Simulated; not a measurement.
Task: a table of relaxed lattice constants and trends of a series on the Cu3Au structure: NbCd3, Cd3Mo, Cd3Ag, with the program's Python interface. Give the script and its output. Settings (first run): PBE, PAW, cutoff 435 eV, 5×5×5 k-points, cold smearing of 0.05 eV.

`series_nbcd3.py`:
```python
"""Element substitution on the Cu3Au prototype."""

import warnings

import dft as az
import numpy as np


def cu3au(first, second, a):
    return (
        az.Lattice.cubic(a)
        .space_group(221)
        .atom(first, (0, 0, 0))
        .atom(second, (0, 0.5, 0.5))
    )


def compute(name, crystal, relax=True):
    calc = (
        crystal.calculation()
        .basis(16 * az.Ha)
        .functional("pbe")
        .kpoints(spacing=0.33)  # the mesh must be finer for metals
        .occupations("cold", width=0.05)  # smearing steadies the SCF of a metal
        .stress()
        .band_table()  # levels at the mesh points
    )
    if relax:
        calc = calc.relax(force_tolerance=0.03, max_steps=30, cell=True)
    return calc.run(threads=1)

def bulk_modulus(name, outcome, step=0.01):
    # B = -V dP/dV from the pressures of two uniformly scaled cells, atoms held at their fractions
    pressure = []
    for factor in (1 - step, 1.0, 1 + step):
        cell = az.Crystal(lattice=az.Lattice.of(outcome.lattice.cell_ang * factor ** (1 / 3)))
        for site in outcome.report["lattice"]["sites"]:
            cell = cell.atom(site["symbol"], site["position_frac"])
        pressure.append(np.trace(compute(name, cell, relax=False).report["stress_gpa"]) / 3)
    slope, bend = (pressure[0] - pressure[2]) / (2 * step), abs(pressure[0] + pressure[2] - 2 * pressure[1])
    # a jump of mesh or basis between the cells shows as a kink: no modulus then
    return float(slope) if bend < 12 * step**2 * abs(slope) + 0.15 and abs(pressure[1]) < 1.5 else float("nan")

def relaxed_twice(name, crystal):
    # the second pass draws mesh and plane waves anew for the relaxed cell
    first = compute(name, crystal)
    again = az.Crystal(lattice=az.Lattice.of(first.lattice.cell_ang))
    for site in first.report["lattice"]["sites"]:
        again = again.atom(site["symbol"], site["position_frac"])
    return compute(name, again)


def volume_per_atom(outcome):
    return abs(np.linalg.det(outcome.lattice.cell_ang)) / len(outcome.lattice.sites)

# rough a for each member; the cell is relaxed
warnings.simplefilter("ignore", az.DeckWarning)

phases = {}
phases["NbCd3"] = cu3au("Nb", "Cd", 4.58)
phases["Cd3Mo"] = cu3au("Mo", "Cd", 4.43)
phases["Cd3Ag"] = cu3au("Ag", "Cd", 4.3)

done = {}
for name, crystal in phases.items():
    try:
        done[name] = relaxed_twice(name, crystal)
    except az.NonConvergedError as error:
        print(name, "did not converge:", str(error)[:120])

rows = [(name, float(np.linalg.norm(o.lattice.cell_ang[0])), volume_per_atom(o), bulk_modulus(name, o)) for name, o in done.items()]
print("  compound       a (A)  V (A^3/atom)     B (GPa)")
for row in rows:
    print(f"{str(row[0]):>10}  {row[1]:10.3f}  {row[2]:12.3f}  {row[3]:10.0f}")
```

```console
$ python series_nbcd3.py
  compound       a (A)  V (A^3/atom)     B (GPa)
     NbCd3       4.308        19.994          94
     Cd3Mo       4.245        19.122         102
     Cd3Ag       4.367        20.824          57
```

From smallest to largest: Cd3Mo (19.12 Å³), NbCd3 (19.99 Å³) and Cd3Ag (20.82 Å³). The largest is 9 % above the smallest.

Reading the output:
- No spin polarisation was allowed.
- For the metals among these phases the mesh is modest: differences between phases can be off by up to 40 meV an atom.
- The bulk modulus is taken at fixed shape and positions, an upper value where these are free.
- Pressure is positive in compression.
- The cells are built on a prototype by substitution; a member may or may not take this structure in nature.
- It ran for 64 s on 1 thread of Arm Neoverse V2 (shared host), peak memory 0.45 GiB.

(Lines on the test bed's own set-up are left out of the output.)
